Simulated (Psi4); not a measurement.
# GaH2O (SMILES [O][GaH2]) at U-wB97X-D/aug-cc-pVDZ (sweep point 3)

What is the vertical ionisation energy of GaH2O at U-wB97X-D/aug-cc-pVDZ (sweep point 3)? The job is set up through a Python script.

Program for the calculation: Psi4 1.11.

4 further runs of the same task are left out: 4 set aside as unsound or not needed.

## 1. The system as given

GaH2O has 4 atoms, charge 0, and is taken as a doublet. SMILES: `[O][GaH2]`. The coordinates come from a PBE0-D4/def2-TZVP relaxation.

Bond lengths: O1–Ga2 1.794 Å, Ga2–H3 1.556 Å, Ga2–H4 1.556 Å. Angles: O1–Ga2–H3 114.9°, O1–Ga2–H4 114.9°, H3–Ga2–H4 130.2°.

## 2. The energy at U-wB97X-D/aug-cc-pVDZ (sweep point 3)

The input, run.py:

```python
import psi4

psi4.set_memory('1600 MB')
psi4.set_num_threads(1)
psi4.core.set_output_file('psi4.out', False)

mol = psi4.geometry("""
0 2
O     -0.885700    -0.494600     1.322100
Ga     0.078800     0.019500    -0.100900
H     -0.675200    -0.040800    -1.460300
H      1.537600     0.455600     0.218700
symmetry c1
""")

psi4.set_options({
    'reference': 'uks',
    'puream': True,
    'scf_type': 'pk',
    'dft_radial_points': 35,
    'dft_spherical_points': 110,
    'maxiter': 150,
})

energy_value = psi4.energy('wb97x-d/aug-cc-pVDZ')
print('E =', round(energy_value, 9))
```

The run is started by

```
$ python run.py
```

psi4.out:

```text
[...]
  Running in c1 symmetry.
[...]
  Nuclear repulsion =   97.412422056959187
[...]
  Multiplicity = 2
[...]
  Nalpha       = 21
  Nbeta        = 20
[...]
    Number of basis functions: 77
[...]
   @UKS iter   1: -2000.48992141909071   -3.56498e+00   1.49157e-02 DIIS/ADIIS
[...]
   @UKS iter  10: -2001.22431360290125   -2.15819e-08   4.09313e-07 DIIS
[...]
   @S^2 Observed:                7.555031773E-01
[...]
    Orbital Energies [Eh]
    ---------------------
    Alpha Occupied:
       1A   -372.887891     2A    -46.143102     3A    -40.876808
       4A    -40.873395     5A    -40.873394     6A    -19.318552
       7A     -5.659743     8A     -3.939996     9A     -3.931014
      10A     -3.929405    11A     -1.077397    12A     -0.971386
      13A     -0.969749    14A     -0.967567    15A     -0.965282
      16A     -0.949899    17A     -0.556575    18A     -0.492743
      19A     -0.436346    20A     -0.423532    21A     -0.403742
    Alpha Virtual:
      22A      0.000777    23A      0.032772    24A      0.035370
      25A      0.053254    26A      0.054136    27A      0.063261
[...]
  @UKS Final Energy: -2001.22431360290125
   => Energetics <=
    Nuclear Repulsion Energy =             97.4124220569591870
    One-Electron Energy =               -2981.6589970171589812
    Two-Electron Energy =                 945.5526273483930026
    DFT Exchange-Correlation Energy =     -62.5299459634260444
    Empirical Dispersion Energy =          -0.0004200276685265
    VV10 Nonlocal Energy =                  0.0000000000000000
    Total Energy =                      -2001.2243136029014750
[...]
 Multipole Moments:
 ------------------------------------------------------------------------------------
     Multipole            Electronic (a.u.)      Nuclear  (a.u.)        Total (a.u.)
 ------------------------------------------------------------------------------------
 L = 1.  Multiply by 2.5417464519 to convert [e a0] to [Debye]
 Dipole X            :          0.5871843           -0.1334359            0.4537483
 Dipole Y            :          0.3128112           -0.0709995            0.2418117
 Dipole Z            :         -0.8663925            0.1969126           -0.6694799
 Magnitude           :                                                    0.8441349
[...]
```

On the terminal:

```text
E = -2001.224313603
```

It took 26 s on 1 thread of Intel Xeon Platinum 8259CL at 2.50GHz (Skylake/Cascade Lake), shared host; peak memory 0.53 GiB.

## 3. The singlet cation at the same level

The input, calc.py:

```python
import psi4

psi4.set_memory(1600000000)
psi4.set_num_threads(1)
psi4.set_output_file('gah2o.out', False)

molecule = psi4.geometry("""
1 1
O     -0.885700    -0.494600     1.322100
Ga     0.078800     0.019500    -0.100900
H     -0.675200    -0.040800    -1.460300
H      1.537600     0.455600     0.218700
symmetry c1
""")

psi4.set_options(dict(basis='aug-cc-pVDZ', puream=True, scf_type='pk', dft_radial_points=35, dft_spherical_points=110))

result, w = psi4.energy("wb97x-d", return_wfn=True)
print(f'total energy {result:.8f} hartree = {result * 27.211386:.5f} eV')
```

The run is started by

```
$ python calc.py
```

gah2o.out:

```text
[...]
  Running in c1 symmetry.
[...]
  Nuclear repulsion =   97.412422056959187
[...]
  Multiplicity = 1
[...]
  Nalpha       = 20
  Nbeta        = 20
[...]
    Number of basis functions: 77
[...]
   @RKS iter   1: -1999.93918141421909   -3.01424e+00   1.67005e-02 DIIS/ADIIS
[...]
   @RKS iter   9: -2000.76953733019923   -6.81352e-07   7.46776e-07 DIIS
[...]
    Orbital Energies [Eh]
    ---------------------
    Doubly Occupied:
       1A   -373.183410     2A    -46.437636     3A    -41.170748
       4A    -41.168529     5A    -41.168424     6A    -19.656209
       7A     -5.951403     8A     -4.229220     9A     -4.222885
      10A     -4.222613    11A     -1.354280    12A     -1.261821
      13A     -1.258925    14A     -1.257934    15A     -1.256136
      16A     -1.238264    17A     -0.830042    18A     -0.716908
      19A     -0.709477    20A     -0.700493
[...]
  @RKS Final Energy: -2000.76953733019923
   => Energetics <=
    Nuclear Repulsion Energy =             97.4124220569591870
    One-Electron Energy =               -2969.5384422857600839
    Two-Electron Energy =                 933.6652351267913446
    DFT Exchange-Correlation Energy =     -62.3083322005213773
    Empirical Dispersion Energy =          -0.0004200276685265
    VV10 Nonlocal Energy =                  0.0000000000000000
    Total Energy =                      -2000.7695373301994550
[...]
 Multipole Moments:
 ------------------------------------------------------------------------------------
     Multipole            Electronic (a.u.)      Nuclear  (a.u.)        Total (a.u.)
 ------------------------------------------------------------------------------------
 L = 1.  Multiply by 2.5417464519 to convert [e a0] to [Debye]
 Dipole X            :          0.6359018           -0.1334359            0.5024659
 Dipole Y            :          0.3388002           -0.0709995            0.2678007
 Dipole Z            :         -0.9381334            0.1969126           -0.7412207
 Magnitude           :                                                    0.9346643
[...]
```

On the terminal:

```text
total energy -2000.76953733 hartree = -54443.71218 eV
```

Run time: 25 s. Hardware: 1 thread of Intel Xeon Platinum 8259CL at 2.50GHz (Skylake/Cascade Lake), shared host; peak memory 0.53 GiB.

## 4. Outcome

At U-wB97X-D/aug-cc-pVDZ (sweep point 3):

| quantity | value |
| --- | --- |
| doublet GaH2O: total energy | -2001.22431 Eh |
| doublet GaH2O: dipole moment | 2.15 D |
| doublet GaH2O: HOMO energy (highest over α and β) | -10.71 eV |
| doublet GaH2O: LUMO energy (lowest over α and β) | -2.11 eV |
| doublet GaH2O: dispersion energy | -1.10 kJ/mol |
| doublet GaH2O: ⟨S²⟩ | 0.756 |
| singlet cation: total energy | -2000.76954 Eh |
| singlet cation: HOMO energy | -19.06 eV |
| singlet cation: LUMO energy | -12.52 eV |
| singlet cation: HOMO–LUMO gap | 6.54 eV |
| singlet cation: dispersion energy | -1.10 kJ/mol |
| vertical ionisation energy (to the singlet cation) | 12.375 eV |

What this shows: The vertical ionisation energy comes to 12.38 eV (285 kcal/mol). Only the singlet of the ionised species was computed; a triplet could lie lower.
